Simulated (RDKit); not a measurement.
# CH5ClOSi (SMILES C[SiH](O)Cl) at 3 levels

Aim: a comparison of 3 runs (MMFF94, UFF, extended Hückel) of CH5ClOSi. 

The results are computed with RDKit 2026.09.1.

**1. The molecule**

The species is CH5ClOSi (9 atoms), meant as a singlet with charge 0. As SMILES, `C[SiH](O)Cl`. The coordinates come from a PBE0-D4/def2-TZVP relaxation. This is one conformer, not always the lowest.

Bond lengths: C1–Si2 1.852 Å, Si2–O3 1.636 Å, Si2–Cl4 2.066 Å, C1–H5 1.092 Å, C1–H6 1.093 Å, C1–H7 1.093 Å, Si2–H8 1.477 Å, O3–H9 0.958 Å. Some angles: C1–Si2–O3 113.3°, C1–Si2–Cl4 107.5°, O3–Si2–Cl4 109.8°, C1–Si2–H8 112.9°, O3–Si2–H8 105.4°, Cl4–Si2–H8 107.8°, Si2–C1–H5 110.4°, Si2–C1–H6 110.2°, Si2–C1–H7 111.1°, Si2–O3–H9 118.5°.

**2. A single-point energy at MMFF94 (run 1)**

Contents of mol.xyz:

```xyz
9

C     -0.641500     0.901700    -0.409300
Si     0.027400    -0.687800     0.266100
O      1.352500    -0.484900     1.204600
Cl     0.486800    -1.901400    -1.341000
H     -1.541000     0.716400    -1.000900
H     -0.897100     1.581200     0.407800
H      0.090600     1.394200    -1.054100
H     -0.945300    -1.408100     1.111900
H      2.156100    -0.157700     0.797700
```

Contents of job.py:

```python
# MMFF94 energy with RDKit
import json
import numpy as np
from rdkit import Chem
from rdkit.Chem import AllChem
from rdkit.Chem import rdDetermineBonds

mol = Chem.MolFromXYZFile("mol.xyz")
rdDetermineBonds.DetermineBonds(mol, charge=0)
print("perceived SMILES:", Chem.MolToSmiles(Chem.RemoveHs(mol)))
symbols = [a.GetSymbol() for a in mol.GetAtoms()]
start = mol.GetConformer().GetPositions().copy()

props = AllChem.MMFFGetMoleculeProperties(mol, mmffVariant="MMFF94")
ff = AllChem.MMFFGetMoleculeForceField(mol, props)
e = ff.CalcEnergy()
g = np.array(ff.CalcGrad()).reshape(-1, 3)
print(f"MMFF94 energy {e:.5f} kcal/mol, gradient norm {np.linalg.norm(g):.4f} kcal/mol/angstrom")
print("atom  type  charge   gradient")
for i, a in enumerate(symbols):
    print(f"{a:<2}{i + 1:<3} {props.GetMMFFAtomType(i):4d} {props.GetMMFFPartialCharge(i):8.4f}  " + " ".join(f"{c:9.4f}" for c in g[i]))
names = ["Bond", "Angle", "StretchBend", "Oop", "Torsion", "VdW", "Ele"]
terms = []
for name in names:
    for other in names:
        getattr(props, f"SetMMFF{other}Term")(other == name)
    terms.append(AllChem.MMFFGetMoleculeForceField(mol, props).CalcEnergy())
    print(f"{name:<12} {terms[-1]:11.5f} kcal/mol")
json.dump(dict(symbols=symbols, start=start.tolist(), energy=e, gradient=g.tolist(), charges_other=[props.GetMMFFPartialCharge(i) for i in range(len(symbols))], atom_types=[str(props.GetMMFFAtomType(i)) for i in range(len(symbols))], energy_term_names=names, energy_terms=terms), open("results.json", "w"))
```

Run with:

```bash
$ python job.py
```

Standard output:

```text
perceived SMILES: C[Si@H](O)Cl
MMFF94 energy -19.38509 kcal/mol, gradient norm 28.0689 kcal/mol/angstrom
atom  type  charge   gradient
C 1      1  -0.0805    -0.4243    5.0260   -3.0067
Si2     19   0.9480    12.5132    1.3508   10.2525
O 3      6  -0.6974    -4.6430    5.8277   -8.9146
Cl4     12  -0.3701    -3.8879   -4.6851  -10.4726
H 5      5   0.0000     1.4336   -1.2593    0.3130
H 6      5   0.0000     0.7228   -1.5220    0.8025
H 7      5   0.0000    -0.3714   -1.2907   -0.0172
H 8      5  -0.2000     4.2144    0.0937    2.6515
H 9     21   0.4000    -9.5575   -3.5410    8.3916
Bond             0.45924 kcal/mol
Angle            0.82532 kcal/mol
StretchBend     -0.14948 kcal/mol
Oop              0.00000 kcal/mol
Torsion         -0.68872 kcal/mol
VdW             -0.28048 kcal/mol
Ele            -19.55098 kcal/mol
```

It took 0.34 s on 1 thread of Arm Neoverse N1, shared host.

**3. The energy at UFF (run 2)**

mol.xyz is that of step 2.

Contents of job.py:

```python
# UFF energy with RDKit
import json
import numpy as np
from rdkit import Chem
from rdkit.Chem import AllChem
from rdkit.Chem import rdDetermineBonds

mol = Chem.MolFromXYZFile("mol.xyz")
rdDetermineBonds.DetermineBonds(mol, charge=0)
print("perceived SMILES:", Chem.MolToSmiles(Chem.RemoveHs(mol)))
symbols = [a.GetSymbol() for a in mol.GetAtoms()]
start = mol.GetConformer().GetPositions().copy()

ff = AllChem.UFFGetMoleculeForceField(mol)
e = ff.CalcEnergy()
g = np.array(ff.CalcGrad()).reshape(-1, 3)
print(f"UFF energy {e:.5f} kcal/mol, gradient norm {np.linalg.norm(g):.4f} kcal/mol/angstrom")
json.dump(dict(symbols=symbols, start=start.tolist(), energy=e, gradient=g.tolist()), open("results.json", "w"))
```

Run with:

```bash
$ python job.py
```

Standard output:

```text
perceived SMILES: C[Si@H](O)Cl
UFF energy 7.03416 kcal/mol, gradient norm 113.3851 kcal/mol/angstrom
```

It took 0.33 s on 1 thread of Arm Neoverse N1, shared host.

**4. The charge distribution at extended Hückel (run 3)**

mol.xyz is that of step 3.

Contents of run.py:

```python
# eht eht with RDKit
import json
import numpy as np
from rdkit import Chem
from rdkit.Chem import AllChem
from rdkit.Chem import rdDetermineBonds
from rdkit.Chem import rdEHTTools

molecule = Chem.MolFromXYZFile("mol.xyz")
symbols = [a.GetSymbol() for a in molecule.GetAtoms()]
start = molecule.GetConformer().GetPositions().copy()

ok, res = rdEHTTools.RunMol(molecule, keepOverlapAndHamiltonianMatrices=True)
if not ok:
    raise RuntimeError("the extended Hueckel run failed")
eps = np.array(res.GetOrbitalEnergies())
nel = res.numElectrons
homo = (nel + 1) // 2 - 1
print(f"{res.numOrbitals} orbitals, {nel} valence electrons, sum of one-electron energies {res.totalEnergy:.4f} eV")
for i in range(max(0, homo - 3), min(len(eps), homo + 6)):
    print(f"{i + 1:4d} {eps[i]:10.4f} eV", "(HOMO)" if i == homo else "(LUMO)" if i == homo + 1 else "")
q = np.array(res.GetAtomicCharges())
print("Mulliken charges:", " ".join(f"{a}{i + 1}={c:+.3f}" for i, (a, c) in enumerate(zip(symbols, q))))
op = res.GetReducedOverlapPopulationMatrix()
pairs = [(k, i, op[i * (i + 1) // 2 + k]) for i in range(len(symbols)) for k in range(i) if abs(op[i * (i + 1) // 2 + k]) > 0.1]
print("reduced overlap populations above 0.1")
for k, i, p in pairs:
    print(f"  {symbols[k]}{k + 1}-{symbols[i]}{i + 1} {p:7.3f}")
json.dump(dict(symbols=symbols, start=start.tolist(), energy=res.totalEnergy * 23.060548, homo=eps[homo], lumo=eps[homo + 1] if homo + 1 < len(eps) else None, orbital_energies=eps.round(4).tolist(), charges_mulliken=q.tolist(), bond_orders=[[k + 1, i + 1, round(p, 4)] for k, i, p in pairs], nel=nel), open("results.json", "w"))
```

Run with:

```bash
$ python run.py
```

Standard output:

```text
!!! Warning !!! Distance between atoms 9 and 3 (0.958332 A) is suspicious.
21 orbitals, 26 valence electrons, sum of one-electron energies -475.1974 eV
  10   -14.5087 eV
  11   -14.1481 eV
  12   -13.9128 eV
  13   -12.8417 eV (HOMO)
  14     1.8938 eV (LUMO)
  15     4.1285 eV
  16     4.7659 eV
  17     7.5413 eV
  18     9.7800 eV
Mulliken charges: C1=-0.464 Si2=+1.626 O3=-1.047 Cl4=-0.384 H5=+0.041 H6=+0.039 H7=+0.040 H8=-0.278 H9=+0.428
reduced overlap populations above 0.1
  C1-Si2   0.684
  Si2-O3   0.469
  Si2-Cl4   0.731
  C1-H5   0.784
  C1-H6   0.783
  C1-H7   0.783
  Si2-H8   0.725
  O3-H9   0.615
```

It took 0.34 s on 1 thread of Arm Neoverse N1, shared host.

Atomic charges (e):

| atom | Mulliken |
| --- | --- |
| C1 | -0.464 |
| Si2 | +1.626 |
| O3 | -1.047 |
| Cl4 | -0.384 |
| H5 | +0.041 |
| H6 | +0.039 |
| H7 | +0.040 |
| H8 | -0.278 |
| H9 | +0.428 |

**5. All runs side by side**

| run | level | task | energy (Eh) | largest force (eV/Å) | wall time |
| --- | --- | --- | --- | --- | --- |
| 1 | MMFF94 | energy | -0.030892 | 0.704 | 0.34 s |
| 2 | UFF | energy | 0.011210 | 3.709 | 0.33 s |
| 3 | extended Hückel | properties | -17.463180 | – | 0.34 s |

**6. Outcome**

| quantity | value |
| --- | --- |
| run 3: sum of orbital energies | -17.46318 Eh |
| run 3: HOMO energy | -12.84 eV |
| run 3: LUMO energy | 1.89 eV |
| run 3: HOMO–LUMO gap | 14.74 eV |

In words: Force-field and semi-empirical energies have zeros of their own, so their totals don't compare. All runs together took 1 s, the longest 0.34 s.
